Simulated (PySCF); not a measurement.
# AuNH3Br (SMILES [NH3+][Au-][Br]): levels of theory compared

Wanted: a comparison of 6 runs (HF/def2-SVP, BLYP/def2-SVPD, BLYP/def2-TZVP, MP2/def2-SVP, MP2/def2-TZVP, CCSD/def2-SVPD) of AuNH3Br. The job is set up through a Python script.

Program for the calculation: PySCF 2.14.0.

1 further run of the same task is left out (set aside as unsound or not needed).

### 1 The structure to begin with

AuNH3Br: 6 atoms, total charge 0, spin state singlet. As SMILES, `[NH3+][Au-][Br]`. Geometry: relaxed at PBE0-D4/def2-TZVP.

Bond lengths: N1–Au2 2.098 Å, Au2–Br3 2.358 Å, N1–H4 1.014 Å, N1–H5 1.014 Å, N1–H6 1.014 Å. Angles: N1–Au2–Br3 180.0°, Au2–N1–H4 110.9°, Au2–N1–H5 110.9°, Au2–N1–H6 110.9°, H4–N1–H5 108.0°, H4–N1–H6 108.0°, H5–N1–H6 108.0°.

### 2 Energy and gradient at HF/def2-SVP (core potential) (run 1)

job.py

```python
from pyscf import gto

system = gto.M(
    atom='''
N     -1.631967     0.003779     0.495297
Au     2.155233    -0.051023    -0.677467
Br     6.410707    -0.113195    -1.998385
H     -2.457778    -1.704344     0.220153
H     -2.633144     1.311281    -0.486038
H     -1.763492     0.432558     2.358945
''',
    spin=0,
    unit='bohr',
    basis='def2-svp',
    ecp={'Au': 'def2-svp'},
    verbose=3,
    max_memory=1860,
)

myscf = system.RHF()
myscf.conv_tol = 1e-10
myscf.kernel()
if not myscf.converged:
    myscf = myscf.newton().run(myscf.mo_coeff, myscf.mo_occ)

e_final = myscf.e_tot
print('E = %.10f Eh' % e_final)
grad = myscf.nuc_grad_method().kernel()
myscf.analyze()
```

On the command line:

```sh
$ OMP_NUM_THREADS=1 python job.py
```

The log of the run:

```text
converged SCF energy = -2763.12171290604
[... 15 lines left out ...]
MO #5   energy= -58.4301042389985  occ= 2
[... 7 lines left out ...]
MO #13  energy= -3.10387839713363  occ= 2
[... 7 lines left out ...]
MO #21  energy= -0.920146917925901 occ= 2
[... 7 lines left out ...]
MO #29  energy= -0.440949930455306 occ= 2
[... 7 lines left out ...]
MO #37  energy= 0.210761313304356  occ= 0
[... 7 lines left out ...]
MO #45  energy= 0.694947509929496  occ= 0
[... 7 lines left out ...]
MO #53  energy= 0.879268831904179  occ= 0
[... 7 lines left out ...]
MO #61  energy= 1.09714933241958   occ= 0
[... 7 lines left out ...]
MO #69  energy= 1.83206993357911   occ= 0
[... 7 lines left out ...]
MO #77  energy= 2.35208287293814   occ= 0
[... 7 lines left out ...]
MO #85  energy= 3.61979714405608   occ= 0
[... 7 lines left out ...]
MO #93  energy= 202.879326896187   occ= 0
[... 7 lines left out ...]
Dipole moment(X, Y, Z, Debye): -9.18688,  0.13344,  2.84852
```

Wall time 12 s (1 thread of Intel Xeon at 2.70GHz, shared host); peak memory 0.19 GiB.

### 3 Energy and gradient at BLYP/def2-SVPD (core potential) (run 2)

calc.py

```python
from pyscf import gto, dft

molecule = gto.M(
    atom='''
N       -0.863600       0.002000       0.262100
Au       1.140500      -0.027000      -0.358500
Br       3.392400      -0.059900      -1.057500
H       -1.300600      -0.901900       0.116500
H       -1.393400       0.693900      -0.257200
H       -0.933200       0.228900       1.248300
''',
    basis='def2-svpd',
    ecp={'Au': 'def2-svp'},
    max_memory=1860,
    verbose=4,
    charge=0,
)

calc0 = dft.RKS(molecule)
calc0.xc = 'blyp'
calc0.grids.level = 5
calc0.conv_tol = 1e-10
calc0.kernel()
if not calc0.converged:
    calc0 = calc0.newton().run(calc0.mo_coeff, calc0.mo_occ)

e_final = calc0.e_tot
print('E = %.10f Eh' % e_final)
grad = calc0.nuc_grad_method().kernel()
calc0.analyze()
```

On the command line:

```sh
$ OMP_NUM_THREADS=1 python calc.py
```

The log of the run:

```text
PySCF version 2.14.0

[... 104 lines left out ...]
Two-electron Coulomb Energy =         1488.483682665046672
[... 12 lines left out ...]
MO #10  energy= -6.21935483139859  occ= 2
[... 10 lines left out ...]
MO #21  energy= -0.647813480364362 occ= 2
[... 10 lines left out ...]
MO #32  energy= -0.19616762068223  occ= 2
[... 10 lines left out ...]
MO #43  energy= 0.100463979145817  occ= 0
[... 10 lines left out ...]
MO #54  energy= 0.249458959088114  occ= 0
[... 10 lines left out ...]
MO #65  energy= 0.471788681014244  occ= 0
[... 10 lines left out ...]
MO #76  energy= 0.738591657363969  occ= 0
[... 10 lines left out ...]
MO #87  energy= 1.24043804926734   occ= 0
[... 10 lines left out ...]
MO #98  energy= 1.57887063926111   occ= 0
[... 10 lines left out ...]
MO #109 energy= 2.70657370061229   occ= 0
[... 10 lines left out ...]
MO #120 energy= 199.413236556842   occ= 0
[... 90 lines left out ...]
pop of  2 Br 5dz^2        0.02615
pop of  2 Br 5dxz         0.03098
pop of  2 Br 5dx2-y2      0.01431
pop of  2 Br 6dxy         0.00476
pop of  2 Br 6dyz         0.00604
pop of  2 Br 6dz^2        0.01092
pop of  2 Br 6dxz         0.00760
pop of  2 Br 6dx2-y2      0.00978
pop of  3 H 1s            0.73334
pop of  3 H 2s            0.02398
pop of  3 H 2px           0.01121
pop of  3 H 2py           0.00273
pop of  3 H 2pz           0.00300
pop of  3 H 3px           0.01491
pop of  3 H 3py           0.00431
pop of  3 H 3pz           0.01060
pop of  4 H 1s            0.73326
pop of  4 H 2s            0.03021
pop of  4 H 2px           0.00796
pop of  4 H 2py           0.00206
pop of  4 H 2pz           0.00240
pop of  4 H 3px           0.01281
pop of  4 H 3py           0.00730
pop of  4 H 3pz           0.00657
pop of  5 H 1s            0.73320
pop of  5 H 2s            0.03851
pop of  5 H 2px           0.01093
pop of  5 H 2py           0.00132
pop of  5 H 2pz           0.00280
pop of  5 H 3px           0.01721
pop of  5 H 3py           0.00891
pop of  5 H 3pz           0.00445
 ** Mulliken atomic charges  **
charge of    0N =     -1.12543
charge of    1Au =      1.58214
charge of    2Br =     -1.03275
charge of    3H =      0.19593
charge of    4H =      0.19743
charge of    5H =      0.18268
Dipole moment(X, Y, Z, Debye): -8.05113,  0.11683,  2.49567
```

Wall time 55 s (1 thread of Intel Xeon at 2.70GHz, shared host); peak memory 1.2 GiB.

### 4 Energy and gradient at BLYP/def2-TZVP (core potential) (run 3)

calc.py

```python
from pyscf import gto, dft

molecule = gto.Mole()
molecule.atom = '''
N     -1.631967     0.003779     0.495297
Au     2.155233    -0.051023    -0.677467
Br     6.410707    -0.113195    -1.998385
H     -2.457778    -1.704344     0.220153
H     -2.633144     1.311281    -0.486038
H     -1.763492     0.432558     2.358945
'''
molecule.max_memory = 1860
molecule.ecp = {'Au': 'def2-svp'}
molecule.verbose = 4
molecule.basis = 'def2-tzvp'
molecule.unit = 'bohr'
molecule.build()

myscf = dft.RKS(molecule, xc='blyp')
myscf.grids.level = 5
myscf.conv_tol = 1e-10
myscf.kernel()
if not myscf.converged:
    myscf = myscf.newton().run(myscf.mo_coeff, myscf.mo_occ)

e_final = myscf.e_tot
print('E = %.10f Eh' % e_final)
grad = myscf.nuc_grad_method().kernel()
myscf.analyze()
```

On the command line:

```sh
$ OMP_NUM_THREADS=1 python calc.py
```

The log of the run:

```text
PySCF version 2.14.0

[... 88 lines left out ...]
converged SCF energy = -2766.5448052486
[... 29 lines left out ...]
MO #7   energy= -8.34384209395898  occ= 2
[... 12 lines left out ...]
MO #20  energy= -0.878031074397029 occ= 2
[... 12 lines left out ...]
MO #33  energy= -0.0667037950628222 occ= 0
[... 12 lines left out ...]
MO #46  energy= 0.267740507802602  occ= 0
[... 12 lines left out ...]
MO #59  energy= 0.526089177206178  occ= 0
[... 12 lines left out ...]
MO #72  energy= 1.27135020180373   occ= 0
[... 12 lines left out ...]
MO #85  energy= 1.50145318382789   occ= 0
[... 12 lines left out ...]
MO #98  energy= 1.81764935714787   occ= 0
[... 12 lines left out ...]
MO #111 energy= 3.01709073992929   occ= 0
[... 12 lines left out ...]
MO #124 energy= 4.46233998719834   occ= 0
[... 12 lines left out ...]
MO #137 energy= 201.778039160911   occ= 0
[... 107 lines left out ...]
pop of  2 Br 5dxz         0.02083
pop of  2 Br 5dx2-y2      0.01636
pop of  2 Br 6dxy         0.00068
pop of  2 Br 6dyz         0.00012
pop of  2 Br 6dz^2        0.00102
pop of  2 Br 6dxz         0.00185
pop of  2 Br 6dx2-y2      0.00295
pop of  2 Br 4f-3         0.00752
pop of  2 Br 4f-2         0.00218
pop of  2 Br 4f-1         0.00026
pop of  2 Br 4f+0         0.00394
pop of  2 Br 4f+1         0.00790
pop of  2 Br 4f+2         0.00831
pop of  2 Br 4f+3         0.00940
pop of  3 H 1s            0.72735
pop of  3 H 2s            0.00800
pop of  3 H 3s            0.00536
pop of  3 H 2px           0.00179
pop of  3 H 2py           0.00089
pop of  3 H 2pz           0.00057
pop of  4 H 1s            0.72724
pop of  4 H 2s            0.00805
pop of  4 H 3s            0.00534
pop of  4 H 2px           0.00176
pop of  4 H 2py           0.00071
pop of  4 H 2pz           0.00071
pop of  5 H 1s            0.72713
pop of  5 H 2s            0.00867
pop of  5 H 3s            0.00541
pop of  5 H 2px           0.00173
pop of  5 H 2py           0.00040
pop of  5 H 2pz           0.00100
 ** Mulliken atomic charges  **
charge of    0N =     -0.80903
charge of    1Au =      0.85634
charge of    2Br =     -0.81520
charge of    3H =      0.25604
charge of    4H =      0.25620
charge of    5H =      0.25566
Dipole moment(X, Y, Z, Debye): -8.06381,  0.11698,  2.49943
```

Wall time 79 s (1 thread of Intel Xeon at 2.70GHz, shared host); peak memory 1.5 GiB.

Runs 4 to 5 aren't shown in full; the table further down has their settings and results.

### 5 The energy at CCSD/def2-SVPD (core potential) (run 6)

job.py

```python
from pyscf import gto, cc

mol = gto.M(
    atom='''
N     -0.863600     0.002000     0.262100
Au     1.140500    -0.027000    -0.358500
Br     3.392400    -0.059900    -1.057500
H     -1.300600    -0.901900     0.116500
H     -1.393400     0.693900    -0.257200
H     -0.933200     0.228900     1.248300
''',
    ecp={'Au': 'def2-svp'},
    max_memory=1860,
    verbose=4,
    basis='def2-svpd',
)

myscf = mol.RHF()
myscf.conv_tol = 1e-10
myscf.kernel()
if not myscf.converged:
    myscf = myscf.newton().run(myscf.mo_coeff, myscf.mo_occ)

mycc = cc.CCSD(myscf, frozen=10)
mycc.kernel()
e_tot = mycc.e_tot
print('E = %.10f Eh' % e_tot)
myscf.analyze()
```

On the command line:

```sh
$ OMP_NUM_THREADS=1 python job.py
```

The log of the run:

```text
PySCF version 2.14.0

[... 100 lines left out ...]
Two-electron Coulomb Energy =         1490.760356310079032
[... 12 lines left out ...]
MO #10  energy= -7.37008014440381  occ= 2
[... 10 lines left out ...]
MO #21  energy= -0.928440907742552 occ= 2
[... 10 lines left out ...]
MO #32  energy= -0.343231685939918 occ= 2
[... 10 lines left out ...]
MO #43  energy= 0.215673045027057  occ= 0
[... 10 lines left out ...]
MO #54  energy= 0.392495058469863  occ= 0
[... 10 lines left out ...]
MO #65  energy= 0.663699400432153  occ= 0
[... 10 lines left out ...]
MO #76  energy= 1.01611979729432   occ= 0
[... 10 lines left out ...]
MO #87  energy= 1.57081325896276   occ= 0
[... 10 lines left out ...]
MO #98  energy= 1.90166807258833   occ= 0
[... 10 lines left out ...]
MO #109 energy= 3.12512647134856   occ= 0
[... 10 lines left out ...]
MO #120 energy= 203.007039051786   occ= 0
[... 90 lines left out ...]
pop of  2 Br 5dz^2        0.02365
pop of  2 Br 5dxz         0.02888
pop of  2 Br 5dx2-y2      0.01332
pop of  2 Br 6dxy         0.00459
pop of  2 Br 6dyz         0.00524
pop of  2 Br 6dz^2        0.01000
pop of  2 Br 6dxz         0.00741
pop of  2 Br 6dx2-y2      0.00964
pop of  3 H 1s            0.73741
pop of  3 H 2s            0.02528
pop of  3 H 2px           0.00966
pop of  3 H 2py           0.00358
pop of  3 H 2pz           0.00243
pop of  3 H 3px           0.01354
pop of  3 H 3py           0.00381
pop of  3 H 3pz           0.00927
pop of  4 H 1s            0.73734
pop of  4 H 2s            0.03117
pop of  4 H 2px           0.00697
pop of  4 H 2py           0.00246
pop of  4 H 2pz           0.00235
pop of  4 H 3px           0.01170
pop of  4 H 3py           0.00646
pop of  4 H 3pz           0.00560
pop of  5 H 1s            0.73730
pop of  5 H 2s            0.03901
pop of  5 H 2px           0.00916
pop of  5 H 2py           0.00101
pop of  5 H 2pz           0.00397
pop of  5 H 3px           0.01533
pop of  5 H 3py           0.00775
pop of  5 H 3pz           0.00425
 ** Mulliken atomic charges  **
charge of    0N =     -1.09975
charge of    1Au =      1.62584
charge of    2Br =     -1.09930
charge of    3H =      0.19502
charge of    4H =      0.19596
charge of    5H =      0.18223
Dipole moment(X, Y, Z, Debye): -9.30065,  0.13514,  2.88392
```

Wall time 2 min (1 thread of Intel Xeon at 2.70GHz, shared host); peak memory 1.4 GiB.

### 6 Overview of the runs

| run | level | integration grid | frozen core orbitals | energy (Eh) | dipole moment (D) of the reference | HOMO energy (eV) | LUMO energy (eV) | wall time |
| --- | --- | --- | --- | --- | --- | --- | --- | --- |
| 1 | HF/def2-SVP (core potential) | – | – | -2763.121713 | 9.62 | -9.15 | 2.26 | 12 s |
| 2 | BLYP/def2-SVPD (core potential) | 5 | – | -2766.163706 | 8.43 | -5.34 | -1.82 | 55 s |
| 3 | BLYP/def2-TZVP (core potential) | 5 | – | -2766.544805 | 8.44 | -5.28 | -1.82 | 79 s |
| 4 | MP2/def2-SVP (core potential) | – | 10 | -2763.909173 | 9.62 | -9.15 | 2.26 | 25 s |
| 5 | MP2/def2-TZVP (core potential) | – | 10 | -2764.450964 | 9.73 | -9.29 | 1.55 | 82 s |
| 6 | CCSD/def2-SVPD (core potential) | – | 10 | -2763.930483 | 9.74 | -9.34 | 1.43 | 2 min |

### 7 Summary of results

| quantity | value |
| --- | --- |
| run 6: total energy | -2763.93048 Eh |
| run 6: dipole moment (Hartree–Fock density) | 9.74 D |
| run 6: HOMO energy (Hartree–Fock orbitals) | -9.34 eV |
| run 6: LUMO energy (Hartree–Fock orbitals) | 1.43 eV |
| run 6: HOMO–LUMO gap (Hartree–Fock orbitals) | 10.77 eV |
| run 6: correlation energy (10 core orbitals frozen) | -799.9 mEh |
| run 6: T1 diagnostic | 0.016 |

What this shows: Over runs 1, 2, 3 the dipole moment (its size) runs from 8.43 D (BLYP/def2-SVPD) to 9.62 D (HF/def2-SVP). The two ends differ in method and basis. Over runs 1, 2, 3 the HOMO–LUMO gap runs from 3.47 eV (BLYP/def2-TZVP) to 11.41 eV (HF/def2-SVP). All runs together took 6.2 min, the longest 2 min.
